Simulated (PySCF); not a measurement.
**C3HClFNSe: runs on many settings**

Which settings matter for C3HClFNSe (`Fc1cnc(Cl)[se]1`)?

The runs use PySCF 2.14.0, with density-fitted response routines of our own; the level of theory stands in each step. All values are computed, except where a source is named. Atoms are numbered from 0 throughout.

## (1) The molecule as given

8 atoms, charge 0, multiplicity 1; geometry from: GFN2-xTB.

Bonds of the start (Å): F0–C1 1.33, C1–C2 1.36, C2–N3 1.35, N3–C4 1.28, C4–Cl5 1.68, C4–Se6 1.92, Se6–C1 1.88, C2–H7 1.08.

## (2) NMR shieldings: PBE0/pcSseg-1

Job settings and geometry (Å):

```
{"job": {"kind": "nmr", "xc": "PBE0", "basis": "pcSseg-1"}, "charge": 0, "multiplicity": 1}
F     -2.263016     0.997256    -0.454756
C     -1.038786     0.545902    -0.209546
C     -0.698325    -0.752266    -0.010335
N      0.612804    -0.990062     0.224314
C      1.343309     0.055604     0.223225
Cl     3.004595     0.026266     0.490430
Se     0.428979     1.709749    -0.106767
H     -1.380504    -1.583037    -0.025650
```

Level: GIAO PBE0/pcSseg-1 NMR shielding, non-relativistic, gas phase.

On the command line:

```sh
> OMP_NUM_THREADS=1 python probes_run.py task.json out
```

This one command runs all jobs of the session in turn.

Log:

```text
coarse grid: 42080 points
cycle   1  E = -3130.1248883250  dE =  4.326e-01  |g| = 8.710e-01  |ddm| = 3.265e+00
cycle   2  E = -3129.9729292897  dE =  1.520e-01  |g| = 1.115e+00  |ddm| = 1.248e+00
cycle   3  E = -3130.1777636991  dE = -2.048e-01  |g| = 3.138e-01  |ddm| = 1.089e+00
cycle   4  E = -3130.1983294522  dE = -2.057e-02  |g| = 1.037e-01  |ddm| = 3.320e-01
cycle   5  E = -3130.2004251744  dE = -2.096e-03  |g| = 3.090e-02  |ddm| = 1.069e-01
cycle   6  E = -3130.2005748916  dE = -1.497e-04  |g| = 6.451e-03  |ddm| = 2.600e-02
cycle   7  E = -3130.2005797964  dE = -4.905e-06  |g| = 3.192e-03  |ddm| = 9.850e-03
cycle   8  E = -3130.2005825738  dE = -2.777e-06  |g| = 8.698e-04  |ddm| = 3.560e-03
final grid: 86416 points
cycle   9  E = -3130.2006227069  dE =  4.017e-07  |g| = 1.537e-03  |ddm| = 2.414e-03
cycle  10  E = -3130.2006208707  dE =  1.836e-06  |g| = 3.037e-03  |ddm| = 4.089e-03
cycle  11  E = -3130.2006232942  dE = -2.423e-06  |g| = 2.362e-04  |ddm| = 2.829e-03
cycle  12  E = -3130.2006233058  dE = -1.167e-08  |g| = 2.282e-05  |ddm| = 2.498e-04
cycle  13  E = -3130.2006233059  dE = -8.640e-11  |g| = 9.250e-06  |ddm| = 2.801e-05
converged SCF energy = -3130.2006233059

GIAO shielding tensors (ppm)
atom      isotropic    diamagn.    paramagn.     s11        s22        s33       span
  0 F      301.475     470.483    -169.008    215.883    292.139    396.404    180.521
  1 C        2.093     252.082    -249.989    -56.222     27.155     35.347     91.569
  2 C       61.812     252.212    -190.400     -1.160     74.335    112.260    113.419
  3 N      -91.606     327.838    -419.444   -368.705    -79.902    173.790    542.495
  4 C       25.616     254.122    -228.505    -54.878     58.603     73.125    128.003
  5 Cl     624.268    1144.641    -520.372    369.748    525.744    977.311    607.563
  6 Se    1096.423    2997.054   -1900.631    404.414   1352.411   1532.445   1128.031
  7 H       24.509      28.987      -4.478     21.307     23.503     28.717      7.410
```

Run time: 33 s. Hardware: 1 thread of Intel Xeon at 2.70GHz, shared host; peak memory 0.75 GiB.

The references, computed at this level on geometries of the same kind, shield at (ppm): 1H TMS 31.72, 13C TMS 186.9, 19F CFCl3 170.9, 15N NH3 267.7, 77Se Me2Se 1758, 35Cl HCl 950. Their shielding less the atom's gives the shift. The references are single molecules in the gas phase, so shifts against H2O, NH3, PH3, H3PO4 or CFCl3 are not on the usual liquid scales and can be off by tens of ppm.

```csv
atoms,environment,σ (ppm),δ (ppm)
C1,aromatic carbon bearing fluorine,2.1,184.8
C4,aromatic carbon bearing chlorine,25.6,161.3
C2,aromatic CH next to a ring nitrogen,61.8,125.1
H7,hydrogen on an aromatic CH next to a ring nitrogen,24.51,7.21
F0,aryl fluorine,301.5,-130.5
N3,pyridine-type nitrogen of an azole,-91.6,359.3
Cl5,chlorine bonded to C,624,326
Se6,"selenium bonded to 2 C, in a 5-membered ring",1096,662
```

The run also stored atomic charges by several schemes (e):

```csv
atoms,Mulliken,IAO,Hirshfeld,ESP fit
F0,-0.24,-0.23,-0.07,-0.07
C1,0.11,0.10,0.04,0.00
C2,0.10,-0.11,-0.04,0.06
N3,-0.35,-0.25,-0.17,-0.32
C4,0.06,-0.06,0.03,0.02
Cl5,-0.01,0.05,0.00,0.02
Se6,0.19,0.33,0.14,0.16
```

Mayer bond orders: F0–C1 0.97, C1–C2 1.53, C2–N3 1.23, N3–C4 1.68, C4–Cl5 1.04, C4–Se6 1.03, Se6–C1 1.16.

Ring of atoms C1, C2, N3, C4, Se6: NICS(0) -12.0, NICS(1) -9.1, NICS(1)zz -17.7 ppm (means of both faces).

The fields below are evaluated on a grid from the run's orbitals.

Frontier orbitals at PBE0/pcSseg-1, with the share of their density that lies nearest to each atom:

```csv
orbital,energy (eV),lies on
HOMO,-7.21,"C1, C2 about 22 % each; C4 18 %; Cl5 16 %"
LUMO,-1.42,C4 28 %; C1 20 %; Se6 20 %
```

ELF in a plane through or near 8 of the atoms.

Ten even steps from ' ' (0.00) to '@' (1.00):
```
                                                        
                                                        
                                                        
                                  ..                    
                    ++**++::    ##@@@@--                
          ::::    ::%%@@@@++  ++@@@@@@@@::              
      ..--++**--  ::%%@@%%##--##@@@@@@@@::              
      ::++%%%%##....****==**##::##@@%%==                
      --##%%%%##++--**%%==##++%%::++::                  
      ==##++##::##++..--##--==##%%**..  ::..            
      ==##==##::%%++**..==  ::**..::--**##==..          
      ==##%%####**++##%%**--++::##::####%%**..          
      --**%%%%##::::****::::**%%==++##**%%**..          
      ..--****--  ..++::****::**--::**%%%%==            
          ::..    ::++::++**::==    --**++..            
                  --##%%****##++                        
                  ::**##%%%%##--                        
                    ::==**++==..                        
                      ........                          
                                                        
```
The map spans 11.3 Å across and 8.6 Å up, centred on the molecule. Atoms in the plane (x, y in Å): F0 (2.3, -1.0), C1 (1.1, -0.6), C2 (0.7, 0.8), N3 (-0.6, 1.0), C4 (-1.4, -0.1), Cl5 (-3.0, 0.0), Se6 (-0.4, -1.7), H7 (1.4, 1.6).

log10 of the density (e/Å³) in the same plane.

Ten even steps from ' ' (-4.0) to '@' (2.9):
```
                                                        
                                                        
                                ....                    
                  ..::::::::..::::::::..                
          ........::------------------::..              
    ....::::::::----====++======++++==--::..            
    ..::----==----==++++**++++++****++--::..            
  ..::--====++++====++**##********++++--::..            
  ..--====++**++++++++********%%**++==--::::..          
  ::--==++**##****++******++++****++====----::          
  ::--==++**%%******##**++==++******++++++==--..        
  ..--====++**++++++++++++++++**%%****##**++--::        
  ..::--====++++====++++****++++++++**@@**++--::        
    ::::----====--==++++%%%%**++++++++**++==--..        
    ..::::::------==++++##%%**++==========--::..        
          ....::::--==++++++++==--------::::            
              ..::----========----::......              
                ..::------------::....                  
                  ..::::::::::::....                    
                    ............                        
```
The map spans 11.3 Å across and 8.6 Å up, centred on the molecule. Atoms in the plane (x, y in Å): F0 (2.3, -1.0), C1 (1.1, -0.6), C2 (0.7, 0.8), N3 (-0.6, 1.0), C4 (-1.4, -0.1), Cl5 (-3.0, 0.0), Se6 (-0.4, -1.7), H7 (1.4, 1.6).

On the surface of density 0.002 e/bohr³ the electrostatic potential runs from -1.26 V near N3 to 1.31 V near Se6.

## (3) Excited states and response: PBE0/def2-SVPD

Settings changed since step 2:

```diff
@@ -1,2 +1,2 @@
-{"job": {"kind": "nmr", "xc": "PBE0", "basis": "pcSseg-1"}, "charge": 0, "multiplicity": 1}
+{"job": {"kind": "uv", "xc": "PBE0", "basis": "def2-SVPD", "nstates": 6, "ntriplets": 2}, "charge": 0, "multiplicity": 1}
 F     -2.263016     0.997256    -0.454756
```

Level: TDDFT PBE0/def2-SVPD, vertical, gas phase, core orbitals frozen in the response.

Log:

```text
coarse grid: 42080 points
cycle   1  E = -3129.8337773289  dE =  4.917e-01  |g| = 5.353e-01  |ddm| = 5.534e+00
cycle   2  E = -3129.7033231322  dE =  1.305e-01  |g| = 9.461e-01  |ddm| = 2.476e+00
cycle   3  E = -3129.8902951778  dE = -1.870e-01  |g| = 1.149e-01  |ddm| = 1.910e+00
cycle   4  E = -3129.8925448073  dE = -2.250e-03  |g| = 6.394e-02  |ddm| = 3.293e-01
cycle   5  E = -3129.8934837417  dE = -9.389e-04  |g| = 1.082e-02  |ddm| = 1.270e-01
cycle   6  E = -3129.8935014674  dE = -1.773e-05  |g| = 3.619e-03  |ddm| = 2.426e-02
cycle   7  E = -3129.8935041548  dE = -2.687e-06  |g| = 1.602e-03  |ddm| = 8.597e-03
final grid: 86416 points
cycle   8  E = -3129.8935149808  dE =  2.360e-06  |g| = 3.321e-03  |ddm| = 8.718e-03
cycle   9  E = -3129.8935040316  dE =  1.095e-05  |g| = 7.085e-03  |ddm| = 1.714e-02
cycle  10  E = -3129.8935180784  dE = -1.405e-05  |g| = 2.037e-04  |ddm| = 1.166e-02
cycle  11  E = -3129.8935180875  dE = -9.054e-09  |g| = 2.678e-05  |ddm| = 3.723e-04
cycle  12  E = -3129.8935180876  dE = -1.169e-10  |g| = 1.203e-05  |ddm| = 7.645e-05
converged SCF energy = -3129.8935180876

Static polarisability (au): isotropic 79.521, principal 51.012 85.344 102.206

Singlet excitations
state   eV       nm        f      main configurations
  1   4.4585    278.1   0.00002   H->L+1 0.99
  2   4.9170    252.2   0.10029   H->L 0.92
  3   5.3171    233.2   0.00015   H-2->L 0.74, H-1->L+1 0.25
  4   5.4122    229.1   0.00001   H-1->L+1 0.73, H-2->L 0.25
  5   5.7155    216.9   0.04193   H-1->L 0.66, H-2->L+1 0.28
  6   6.1558    201.4   0.00033   H->L+2 0.95

Triplet excitations (Tamm-Dancoff, eV): 3.2948 4.1420
```

Run time: 36 s. Hardware: 1 thread of Intel Xeon at 2.70GHz, shared host; peak memory 0.75 GiB.

The orbitals next to the gap, with their largest atomic shares:

```csv
orbital,eV,atoms
HOMO−3,-9.71,"Cl5 78 %, C4 8 %, N3 6 %"
HOMO−2,-8.56,"N3 55 %, Se6 16 %, C4 10 %"
HOMO−1,-8.37,"Se6 55 %, N3 16 %, C1 13 %"
HOMO,-7.21,"C2 22 %, C1 20 %, Cl5 16 %"
LUMO,-1.51,"Se6 23 %, C4 23 %, N3 17 %"
LUMO+1,-1.32,"Se6 57 %, C4 15 %, C1 11 %"
LUMO+2,0.14,"Se6 46 %, Cl5 22 %, C1 13 %"
```

With each of the 6 states as a Gaussian band of 0.4 eV half-width at 1/e, the curve within the window shown has maxima at 252 nm (ε 4,100), 219 nm (ε 1,800) L/(mol cm). Beyond the last state computed it falls off for lack of states. The curve at chosen wavelengths:

| nm | ε (L/mol/cm) |
| --- | --- |
| 192 | 63 |
| 197 | 225 |
| 202 | 575 |
| 207 | 1082 |
| 213 | 1620 |
| 218 | 1796 |
| 223 | 1772 |
| 228 | 1802 |
| 233 | 2117 |
| 238 | 2735 |
| 244 | 3578 |
| 249 | 4027 |
| 254 | 4051 |
| 259 | 3657 |
| 264 | 2992 |
| 269 | 2239 |
| 275 | 1426 |
| 280 | 908 |
| 285 | 544 |
| 290 | 309 |
| 295 | 167 |
| 300 | 87 |
| 306 | 38 |
| 311 | 18 |
| 316 | 9 |
| 321 | 4 |

Leading natural transition orbitals of singlet state 2: the hole lies on C1, C2 about 21 % each; Cl5 17 %; C4 16 %; the particle on C4 29 %; Se6 22 %; N3 17 %.

Leading natural transition orbitals of singlet state 1: the hole lies on C1, C2 about 21 % each; C4 18 %; Cl5 14 %; the particle on Se6 54 %; C4 17 %; C1 11 %.

Further results of this job:

```csv
property,computed
dipole moment (D),1.21
polarisability (Å³),11.78
HOMO–LUMO gap (eV),5.70
−ε(HOMO) (eV),7.21
```

[end of part 1 of 2]
